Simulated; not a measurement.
# CH3AlCl2: the cost of one run

The runs use an electronic-structure code, Gaussian basis; PBE0-D4/def2-TZVP structures, single points in def2-TZVPP, no counterpoise correction.

Levels: SPW92, PBE-D4, BLYP-D4, r2SCAN-D4, B97M-V, PBE0-D4, B3LYP-D4, r2SCAN0-D4, BHLYP-D4, CAM-B3LYP-D4, wB97X-V, wB97M-V, B2PLYP, PBE-QIDH, RPA on PBE, Hartree-Fock, MP2, CCSD, CCSD(T).

Correlated methods freeze the cores. B3LYP uses VWN-RPA correlation. B2PLYP carries no dispersion term here.

56 further runs of the same task are left out: 56 set aside as unsound or not needed.

### 1 Starting geometry

The complex: 17 atoms, charge 0, spin multiplicity 1.

Atoms are counted from 1 here; the program's logs count them from 0.

Bond lengths: Al1–C2 1.948 Å, Al1–Cl3 2.148 Å, Al1–Cl4 2.121 Å, Al1–O5 1.920 Å, C2–H9 1.095 Å, C2–H10 1.094 Å, C2–H11 1.094 Å, O5–C6 1.230 Å, C6–C7 1.484 Å, C6–C8 1.483 Å, C7–H12 1.094 Å, C7–H13 1.095 Å, C7–H14 1.088 Å, C8–H15 1.094 Å, C8–H16 1.087 Å, C8–H17 1.095 Å. Angles: C2–Al1–Cl3 116.3°, C2–Al1–Cl4 117.4°, C2–Al1–O5 105.7°, Cl3–Al1–Cl4 113.2°, Cl3–Al1–O5 100.1°, Cl4–Al1–O5 100.8°, Al1–C2–H9 111.9°, Al1–C2–H10 113.4°, Al1–C2–H11 109.6°, H9–C2–H10 108.2°, H9–C2–H11 106.8°, H10–C2–H11 106.7°, Al1–O5–C6 134.4°, O5–C6–C7 121.6°, O5–C6–C8 118.9°, C7–C6–C8 119.5°, C6–C7–H12 108.7°, C6–C7–H13 108.4° and more.

Geometry (Å):

```tsv
atom	x (Å)	y (Å)	z (Å)
Al1	-1.87753	0.07836	-0.52811
C2	-1.57987	-1.76698	-1.07774
Cl3	-1.47333	1.58675	-2.00287
Cl4	-3.60671	0.48366	0.63099
O5	-0.49255	0.47007	0.74334
C6	0.73308	0.55981	0.68151
C7	1.46925	0.29334	-0.57894
C8	1.48612	0.94958	1.89760
H9	-1.43448	-2.43098	-0.21981
H10	-0.72611	-1.88656	-1.75133
H11	-2.45862	-2.13505	-1.61613
H12	1.26167	-0.73273	-0.89626
H13	1.06116	0.94165	-1.36161
H14	2.54185	0.44019	-0.47346
H15	2.23657	0.18506	2.12028
H16	0.81995	1.09332	2.74482
H17	2.03965	1.87062	1.68782
```

Its parts: CH3AlCl2 holds atoms 1, 2, 3, 4, 9, 10, 11; C3H6O holds atoms 5, 6, 7, 8, 12, 13, 14, 15, 16, 17. Each part counts its atoms afresh in its own runs.

### 2 Relaxing CH3AlCl2 alone

The input, relax-a/in.yaml:

```yaml
crystal:
  periodic: [false, false, false]
  atoms:
    - {symbol: Al, position_ang: [-1.877527, 0.078362, -0.528109]}
    - {symbol: C, position_ang: [-1.579867, -1.766976, -1.077736]}
    - {symbol: Cl, position_ang: [-1.473329, 1.586751, -2.002866]}
    - {symbol: Cl, position_ang: [-3.606709, 0.483660, 0.630986]}
    - {symbol: H, position_ang: [-1.434481, -2.430983, -0.219809]}
    - {symbol: H, position_ang: [-0.726105, -1.886558, -1.751334]}
    - {symbol: H, position_ang: [-2.458618, -2.135055, -1.616127]}
basis:
  gaussian: {orbitals: def2-TZVP}
hamiltonian: {xc: pbe0, dispersion: d4}
relax: {f_tol: 0.005, max_steps: 200}
```

Started as:

```sh
> dft run in.yaml --threads 4 --pin off --events-out ev --progress --plain --max-ram 63488MiB --backend cuda --devices 0, --max-vram 37GiB
```

Q: Estimate wall time and peak memory on 1 × a share of an NVIDIA H100 with 4 threads of AMD EPYC 7R13, shared host.

About 7.5 s, with a peak of 0.96 GiB on the host.
